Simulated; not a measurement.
# TaRh3: response to strain

Aim: deform TaRh3 (equal xx and yy strain of -1 %) and compute stress, forces and field gradients with LAPW, PAW and all-electron datasets made for the crystal.

Program: an electronic-structure code. Level of theory: DFT PBEsol, scalar-relativistic. These are calculated values, not measurements.

## Step 1: The starting structure

The structure is cubic, space group Pm-3m (No. 221). Conventional cell: a = 3.860 Å, b = 3.860 Å, c = 3.860 Å, α = 90.00°, β = 90.00°, γ = 90.00°. Ta (site symmetry m-3m) has 12 Rh at 2.73 Å as nearest neighbours. Rh (site symmetry 4/mmm) has 4 Ta at 2.73 Å and 8 Rh at 2.73 Å as nearest neighbours.

Coordinates:

```cif
data_structure
_symmetry_space_group_name_H-M 'Pm-3m'
_symmetry_Int_Tables_number 221
_cell_length_a 3.8600
_cell_length_b 3.8600
_cell_length_c 3.8600
_cell_angle_alpha 90.000
_cell_angle_beta 90.000
_cell_angle_gamma 90.000
_cell_volume 57.51
loop_
_atom_site_label
_atom_site_type_symbol
_atom_site_symmetry_multiplicity
_atom_site_Wyckoff_symbol
_atom_site_fract_x
_atom_site_fract_y
_atom_site_fract_z
_atom_site_occupancy
Ta1 Ta 1 a 0.00000 0.00000 0.00000 1
Rh1 Rh 3 c 0.00000 0.50000 0.50000 1
```

The file gives the conventional cell by its symmetry; the runs use the cell typed in the input.

Atoms are numbered in the order of the input: Ta1, Rh2, Rh3, Rh4.

## Step 2: The deformed structure

Space group Pm-3m before, P4/mmm after.

## Step 3: LAPW, all electrons

input.yaml reads:

```yaml
crystal:
  lattice:
    - [3.8214, 0.0, 0.0]
    - [0.0, 3.8214, 0.0]
    - [0.0, 0.0, 3.86]
  atoms:
    - { symbol: Ta, position: [0.0, 0.0, 0.0] }
    - { symbol: Rh, position: [0.0, 0.5, 0.5] }
    - { symbol: Rh, position: [0.5, 0.0, 0.5] }
    - { symbol: Rh, position: [0.5, 0.5, 0.0] }
kpoints:
  mp_grid: { grid: [9, 9, 9] }
  band_path:
    path:
      - [0.0, 0.0, 0.0]
      - [0.0, 0.5, 0.0]
      - [0.5, 0.5, 0.0]
      - [0.0, 0.0, 0.0]
      - [0.0, 0.0, 0.5]
      - [0.0, 0.5, 0.5]
      - [0.5, 0.5, 0.5]
      - [0.0, 0.0, 0.5]
      - [0.0, 0.5, 0.0]
    npoints: 5
scf:
  occupations: { method: fermi_dirac, width: 0.08 }
hamiltonian:
  xc: pbesol
  pseudopotentials: { kind: all_electron, lapw: { basis_error: 0.001 } }
output:
  forces: true
  stress: true
  eigenvalues: true
```

On the command line:

```console
dft run input.yaml --threads 1 --pin off --max-ram 4096MiB --backend cpu --events-out ev --progress --plain --runs-dir out
```

The log of the run, cut to the lines that bear on the results:

```text
LAPW: plane waves up to 8.687 Å⁻¹, error target 1.0e-3 eV per atom; small_component_spin mean_spin; Rh in spheres of 1.321 Å, 27 of its electrons in bands, Dirac shells []; Ta in spheres of 1.381 Å, 43 of its electrons in bands, Dirac shells []
[...]
Pseudopotentials: kind: all_electron
Pseudopotential: Ta, LAPW, valence charge 43, Koelling and Harmon's equation, gaussian nucleus
Pseudopotential: Rh, LAPW, valence charge 27, Koelling and Harmon's equation, gaussian nucleus
Functional definition: PBEsol
[...]
Crystal: 4 atoms, lattice volume = 56.368 Å³
Basis set: ecut = 287.53049670337555 eV, 619 PW (Γ), exchange–correlation at level 2
Bands: 75, of which v1, the nominal top of the filled ones, is band 62 counted from 1 (61 counted from 0)
Symmetry: 16 space group operations
Space group: P4/mmm (ITA 123), of the structure as read, at distance tolerance 3.8e-5 Å
k-points: 75 of 729
[...]
SCF iter   1: F=—  HF=-814817.499536 eV  |F-HF|=—  |Δ(HF+E_count)|=         —  Δρ=4.93e-2  dr2=1.23e0  ethr=9.88e-4  ⟨swp⟩=2.1  Hψ=34828  notcnv=0
[...]
the basis was enlarged: its passes take 934.0 KiB over the memory plan, 1 of 1 planned eigensolver slots
[...]
SCF iter  12: F=-814815.396935 eV  HF=-814815.396935 eV  |F-HF|=5.40e-8  |Δ(HF+E_count)|=   4.27e-7  Δρ=9.75e-6  dr2=8.78e-8  ethr=1.43e-9  ⟨swp⟩=2.0  Hψ=16402  notcnv=0
[...]
NSCF: frozen V_eff on 41 k-points
SCF converged after 12 iterations
Free energy (F): -814815.396935 eV
[...]
E sigma→0 (E₀):  -814815.376049 eV
Entropy (-TS):   -0.041773 eV (-10.443 meV/atom)
Fermi energy:    26.091075 eV
[...]
--- Forces (eV/Å), atoms counted from 1 ---
  atom   1  Ta    -0.00000000     0.00000000     0.00000000
  atom   2  Rh     0.00000000     0.00000000     0.00000000
  atom   3  Rh     0.00000000    -0.00000000    -0.00000000
  atom   4  Rh    -0.00000000    -0.00000000    -0.00000000
[...]
--- Stress (GPa, compression-positive) ---
        3.882130      -0.000000      -0.000000
       -0.000000       3.882130      -0.000000
       -0.000000      -0.000000       1.196391
  P = ⅓ Tr σ = 2.9869 GPa (29.869 kbar)
--- Band table (eV; the first three rows and the last of 75) ---
[...]
```

Wall time 2.6 min (1 thread of Arm Neoverse V2, shared host); peak memory 0.94 GiB.

In short: pressure 2.99 GPa; no gap.

## Step 4: Frozen-core PAW

input.yaml reads:

```yaml
crystal:
  lattice:
    - [3.8214, 0.0, 0.0]
    - [0.0, 3.8214, 0.0]
    - [0.0, 0.0, 3.86]
  atoms:
    - { symbol: Ta, position: [0.0, 0.0, 0.0] }
    - { symbol: Rh, position: [0.0, 0.5, 0.5] }
    - { symbol: Rh, position: [0.5, 0.0, 0.5] }
    - { symbol: Rh, position: [0.5, 0.5, 0.0] }
kpoints:
  mp_grid: { grid: [9, 9, 9] }
scf:
  occupations: { method: fermi_dirac, width: 0.08 }
hamiltonian:
  xc: pbesol
  pseudopotentials: { kind: paw }
output:
  forces: true
  stress: true
  eigenvalues: true
  efg: { contact_densities: true }
```

On the command line:

```console
dft run input.yaml --threads 1 --pin off --max-ram 4096MiB --backend cpu --events-out ev --progress --plain --runs-dir out
```

The log of the run, cut to the lines that bear on the results:

```text
Rh, Ta: output.efg is read without spin–orbit coupling, which moves field gradients at and beside such atoms by some per cent and up to a factor of two; PAW files take it under magnetization.noncollinear and magnetization.spin_orbit
[...]
Pseudopotentials: kind: paw
Pseudopotential: Ta, paw, valence charge 13, recommended cutoff 420 eV (normal)
Pseudopotential: Rh, paw, valence charge 17, recommended cutoff 420 eV (normal)
[... 1 set-up line as earlier in the session ...]
[...]
Crystal: 4 atoms, lattice volume = 56.368 Å³
Basis set: ecut = 420 eV, 1093 PW (Γ), exchange–correlation on 54×54×54 points (8 copies of the dense FFT grid, shifted against one another)
Bands: 39, of which v1, the nominal top of the filled ones, is band 32 counted from 1 (31 counted from 0)
[... 2 set-up lines as earlier in the session ...]
k-points: 75 of 729
[...]
--- Stress (GPa, compression-positive) ---
        3.746219      -0.000000      -0.000000
       -0.000000       3.746219      -0.000000
       -0.000000      -0.000000       1.060489
  P = ⅓ Tr σ = 2.8510 GPa (28.510 kbar)
--- PAW observables at the nuclei: V_zz in 10²¹ V/m², potentials from the cell's mean, atoms counted from 1 ---
  atom   1  Ta V_zz =    +0.021381   η = 0.0000   by run symmetry: allowed
            electrostatic potential = -14501.826645 V   contact ρ = 8144299.364700 e/Å³
  atom   2  Rh V_zz =    -3.179113   η = 0.1725   by run symmetry: allowed
            electrostatic potential = -7031.433932 V   contact ρ = 788689.367476 e/Å³
  atom   3  Rh V_zz =    -3.179113   η = 0.1725   by run symmetry: allowed
            electrostatic potential = -7031.433932 V   contact ρ = 788689.367476 e/Å³
  atom   4  Rh V_zz =    -3.173150   η = 0.0000   by run symmetry: allowed
            electrostatic potential = -7031.409693 V   contact ρ = 788689.764289 e/Å³
--- Band table (eV; the first three rows and the last of 75) ---
[...]
```

Run time: 9 s. Hardware: 1 thread of Arm Neoverse V2, shared host; peak memory 0.46 GiB.

Result: pressure 2.85 GPa; no gap; Vzz Ta1 0.02 (η = 0.00), Rh2 -3.18 (η = 0.17), Rh4 -3.17 (η = 0.00) (10²¹ V/m²).

## Step 5: All-electron PAW on datasets made for the crystal

input.yaml: that of step 4 with these lines changed.

```diff
@@ -16,3 +16,3 @@
   xc: pbesol
-  pseudopotentials: { kind: paw }
+  pseudopotentials: { kind: all_electron, datasets: crystal }
 output:
```

On the command line:

```console
dft run input.yaml --threads 1 --pin off --max-ram 4096MiB --backend cpu --events-out ev --progress --plain --runs-dir out
```

The log of the run, cut to the lines that bear on the results:

```text
[...]
band count auto-derived: 41 (N_el = 64.0; filled up to band 32; 39 by the electrons, moments and atoms)
Rh, Ta: output.efg is read without spin–orbit coupling, which moves field gradients at and beside such atoms by some per cent and up to a factor of two; PAW files take it under magnetization.noncollinear and magnetization.spin_orbit
[...]
[... 1 set-up line as earlier in the session ...]
Pseudopotential: Ta, paw, valence charge 27, recommended cutoff 280 eV (normal), Koelling and Harmon's equation, gaussian nucleus
Pseudopotential: Rh, paw, valence charge 17, recommended cutoff 280 eV (normal), Koelling and Harmon's equation, gaussian nucleus
[... 1 set-up line as earlier in the session ...]
[...]
Crystal: 4 atoms, lattice volume = 56.368 Å³
Basis set: ecut = 280 eV, 619 PW (Γ), exchange–correlation on 48×48×48 points (8 copies of the dense FFT grid, shifted against one another)
[...]
        3.882841      -0.000000      -0.000000
       -0.000000       3.882841      -0.000000
       -0.000000      -0.000000       1.197062
  P = ⅓ Tr σ = 2.9876 GPa (29.876 kbar)
  It holds what live shells' own plane waves past their cutoff add
--- PAW observables at the nuclei: V_zz in 10²¹ V/m², potentials from the cell's mean, atoms counted from 1 ---
  atom   1  Ta V_zz =    +0.014936   η = 0.0000   by run symmetry: allowed
            electrostatic potential = -14499.056200 V   contact ρ = 8140319.285902 e/Å³
  atom   2  Rh V_zz =    -3.140374   η = 0.1748   by run symmetry: allowed
            electrostatic potential = -7029.572532 V   contact ρ = 788711.326013 e/Å³
  atom   3  Rh V_zz =    -3.140374   η = 0.1748   by run symmetry: allowed
            electrostatic potential = -7029.572532 V   contact ρ = 788711.326015 e/Å³
  atom   4  Rh V_zz =    -3.136527   η = 0.0000   by run symmetry: allowed
            electrostatic potential = -7029.548180 V   contact ρ = 788711.719397 e/Å³
--- Band table (eV; the first three rows and the last of 75) ---
[...]
```

It took 77 s on 1 thread of Arm Neoverse V2, shared host; peak memory 1.6 GiB.

In short: pressure 2.99 GPa; no gap; Vzz Ta1 0.01 (η = 0.00), Rh2 -3.14 (η = 0.17), Rh4 -3.14 (η = 0.00) (10²¹ V/m²).

## Step 6: Side by side

Stress (GPa, compression positive):

```tsv
method	xx	yy	zz	yz	xz	xy
LAPW	3.88	3.88	1.20	0.00	0.00	0.00
PAW	3.75	3.75	1.06	0.00	0.00	0.00
crystal datasets	3.88	3.88	1.20	0.00	0.00	0.00
```

| method | pressure (GPa) | Vzz Ta1 (10²¹ V/m²) | Vzz Rh2 (10²¹ V/m²) | Vzz Rh4 (10²¹ V/m²) | SCF cycles, all passes |
| --- | --- | --- | --- | --- | --- |
| LAPW | 2.99 | – | – | – | 12 |
| PAW | 2.85 | 0.02 | -3.18 | -3.17 | 6 |
| crystal datasets | 2.99 | 0.01 | -3.14 | -3.14 | 12 |

## Step 7: Results

| quantity | value |
| --- | --- |
| pressure | LAPW 2.99, PAW 2.85, crystal datasets 2.99 GPa |
| largest shear or deviatoric stress (LAPW) | 1.79 GPa |

In words: The largest part of the stress beyond the pressure is 1.79 GPa in size, in the zz component; the atoms are carried along and not relaxed. No run of the undeformed cell stands beside it, so the pressure holds what the given cell had before the change. PAW: stress within 0.14 GPa of LAPW. Crystal datasets: stress within 0.01 GPa of LAPW. Spin-orbit coupling is left out, though the cell holds Ta; in elements this heavy it can shift bands and gaps by tenths of an eV.
